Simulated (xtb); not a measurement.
**GeH2SCl (SMILES [SH][GeH][Cl]): GFN0-xTB**

Aim: the energy difference between two shapes of GeH2SCl at GFN0-xTB, from 2 runs. 

Program for the calculation: xtb 6.7.1.

### 1 The system as given

GeH2SCl: 5 atoms, total charge 0, spin state doublet. SMILES: `[SH][GeH][Cl]`. The shape is that of a PBE0-D4/def2-TZVP optimisation. This is one conformer, not always the lowest.

Bond lengths: S1–Ge2 2.217 Å, Ge2–Cl3 2.167 Å, S1–H4 1.344 Å, Ge2–H5 1.553 Å. Angles: S1–Ge2–Cl3 110.3°, S1–Ge2–H5 105.8°, Cl3–Ge2–H5 107.3°, Ge2–S1–H4 93.9°.

### 2 Energy and forces at GFN0-xTB

Input file xcontrol:

```
$chrg 0
$spin 1
$end
```

Input file input.xyz:

```xyz
5

S     -1.509900     0.445000     0.252900
Ge     0.454500    -0.577100     0.354000
Cl     1.716800     0.052900    -1.291100
H     -1.733000     0.086400    -1.022600
H      1.121500    -0.080700     1.665200
```

Command:

```console
xtb input.xyz --input xcontrol --grad --gfn 0 > xtb.out
```

Standard output:

```text
* xtb version 6.7.1
[...]
          :  # basis functions                  34          :
[...]
          :  # electrons                        19          :
[...]
 Zeroth order Hamiltonian       ...        0 min,  0.000 sec ( 12.289%)
[...]
         ::                     SUMMARY                     ::
         :::::::::::::::::::::::::::::::::::::::::::::::::::::
         :: total energy             -10.719367859062 Eh    ::
         :: gradient norm              0.015728746229 Eh/a0 ::
         :: HOMO-LUMO gap              4.382139123446 eV    ::
         ::.................................................::
         :: H0 energy                -10.650738459192 Eh    ::
         :: repulsion energy           0.024548859728 Eh    ::
         :: electrostat energy        -0.091995594569 Eh    ::
         :: -> Gsolv                   0.000000000000 Eh    ::
         ::    -> Gsasa                0.000000000000 Eh    ::
         ::    -> Gshift               0.000000000000 Eh    ::
         :: dispersion energy         -0.001182665029 Eh    ::
         :: short-range corr.          0.000000000000 Eh    ::
         :: add. restraining           0.000000000000 Eh    ::
         :: total charge              -0.000000000000 e     ::
         :::::::::::::::::::::::::::::::::::::::::::::::::::::
[...]
        10        1.0000           -0.3598919              -9.7932 (HOMO)
        11                         -0.1988512              -5.4110 (LUMO)
[...]
     #   Z          covCN         q      C6AA      α(0)
     1  16 S        1.811    -0.207   147.174    20.455
     2  32 Ge       2.623     0.563   220.738    28.820
     3  17 Cl       0.813    -0.335   107.751    15.867
     4   1 H        0.922     0.075     2.035     2.231
     5   1 H        0.922    -0.097     5.448     3.650
[...]
     #   Z sym  total        # sym  WBO       # sym  WBO       # sym  WBO
 ---------------------------------------------------------------------------
     1  16 S    2.334 --     2 Ge   1.282     4 H    0.905
     2  32 Ge   3.456 --     1 S    1.282     3 Cl   1.233     5 H    0.882
     3  17 Cl   1.375 --     2 Ge   1.233
     4   1 H    0.969 --     1 S    0.905
     5   1 H    0.984 --     2 Ge   0.882
 ---------------------------------------------------------------------------
[...]
          | TOTAL ENERGY              -10.719367859062 Eh   |
          | GRADIENT NORM               0.015728746229 Eh/α |
          | HOMO-LUMO GAP               4.382139123446 eV   |
           -------------------------------------------------
[...]
```

Standard error:

```text
normal termination of xtb
```

Wall time 0.039 s (1 thread of Intel Xeon Platinum 8488C (Sapphire Rapids), shared host).

### 3 The distorted shape at the same level

Input file mol.sdf:

```

     RDKit          3D

  5  4  0  0  0  0  0  0  0  0999 V2000
   -1.5282    0.4526    0.2730 S   0  0  0  0  0  0  0  0  0  0  0  0
    0.4500   -0.5695    0.3658 Ge  0  0  0  0  0  3  0  0  0  0  0  0
    1.7362    0.0779   -1.2665 Cl  0  0  0  0  0  0  0  0  0  0  0  0
   -1.8218    0.0650   -1.0483 H   0  0  0  0  0  0  0  0  0  0  0  0
    1.1501   -0.1202    1.7059 H   0  0  0  0  0  0  0  0  0  0  0  0
  2  1  1  0
  3  2  1  0
  4  1  1  0
  5  2  1  0
M  RAD  1   2   2
M  END
$$$$
```

Command:

```console
xtb --gfn 0 --molden --grad -u 1 -- mol.sdf > out.txt
```

Standard output:

```text
* xtb version 6.7.1
[...]
          :  # basis functions                  34          :
[...]
          :  # electrons                        19          :
[...]
 Zeroth order Hamiltonian       ...        0 min,  0.000 sec ( 12.376%)
[...]
         ::                     SUMMARY                     ::
         :::::::::::::::::::::::::::::::::::::::::::::::::::::
         :: total energy             -10.716232680073 Eh    ::
         :: gradient norm              0.034866928910 Eh/a0 ::
         :: HOMO-LUMO gap              4.179439140356 eV    ::
         ::.................................................::
         :: H0 energy                -10.642229377799 Eh    ::
         :: repulsion energy           0.018796356877 Eh    ::
         :: electrostat energy        -0.091620171152 Eh    ::
         :: -> Gsolv                   0.000000000000 Eh    ::
         ::    -> Gsasa                0.000000000000 Eh    ::
         ::    -> Gshift               0.000000000000 Eh    ::
         :: dispersion energy         -0.001179488000 Eh    ::
         :: short-range corr.          0.000000000000 Eh    ::
         :: add. restraining           0.000000000000 Eh    ::
         :: total charge              -0.000000000000 e     ::
         :::::::::::::::::::::::::::::::::::::::::::::::::::::
[...]
        10        1.0000           -0.3598982              -9.7933 (HOMO)
        11                         -0.2063066              -5.6139 (LUMO)
[...]
     #   Z          covCN         q      C6AA      α(0)
     1  16 S        1.802    -0.204   147.047    20.446
     2  32 Ge       2.610     0.561   221.054    28.851
     3  17 Cl       0.812    -0.334   107.737    15.866
     4   1 H        0.915     0.071     2.072     2.252
     5   1 H        0.911    -0.094     5.364     3.623
[...]
     #   Z sym  total        # sym  WBO       # sym  WBO       # sym  WBO
 ---------------------------------------------------------------------------
     1  16 S    2.323 --     2 Ge   1.272     4 H    0.900
     2  32 Ge   3.441 --     1 S    1.272     3 Cl   1.225     5 H    0.878
     3  17 Cl   1.368 --     2 Ge   1.225
     4   1 H    0.971 --     1 S    0.900
     5   1 H    0.983 --     2 Ge   0.878
 ---------------------------------------------------------------------------
[...]
          | TOTAL ENERGY              -10.716232680073 Eh   |
          | GRADIENT NORM               0.034866928910 Eh/α |
          | HOMO-LUMO GAP               4.179439140356 eV   |
           -------------------------------------------------
[...]
```

Standard error:

```text
normal termination of xtb
```

Run time: 0.053 s. Hardware: 1 thread of Intel Xeon Platinum 8488C (Sapphire Rapids), shared host.

### 4 Summary of results

At GFN0-xTB:

| quantity | value |
| --- | --- |
| first shape: total energy | -10.71937 Eh |
| first shape: dipole moment | 1.32 D |
| first shape: HOMO energy (partly filled) | -9.79 eV |
| first shape: LUMO energy | -5.41 eV |
| first shape: dispersion energy | -3.11 kJ/mol |
| first shape: largest force on an atom | 0.508 eV/Å |
| first shape: mean polarisability (D4 model) | 71.0 bohr³ |
| distorted shape: total energy | -10.71623 Eh |
| distorted shape: dipole moment | 1.21 D |
| distorted shape: HOMO energy (partly filled) | -9.79 eV |
| distorted shape: LUMO energy | -5.61 eV |
| distorted shape: dispersion energy | -3.10 kJ/mol |
| distorted shape: largest force on an atom | 1.282 eV/Å |
| distorted shape: mean polarisability (D4 model) | 71.0 bohr³ |
| energy change with the atoms displaced | 0.085 eV |

What this shows: With the atoms displaced the energy rises by 0.09 eV (2.0 kcal/mol). The first shape isn't relaxed at this level, so the change isn't measured from a minimum. The largest force (first shape) is 0.51 eV/Å: the shape isn't a stationary point for this species at this level.
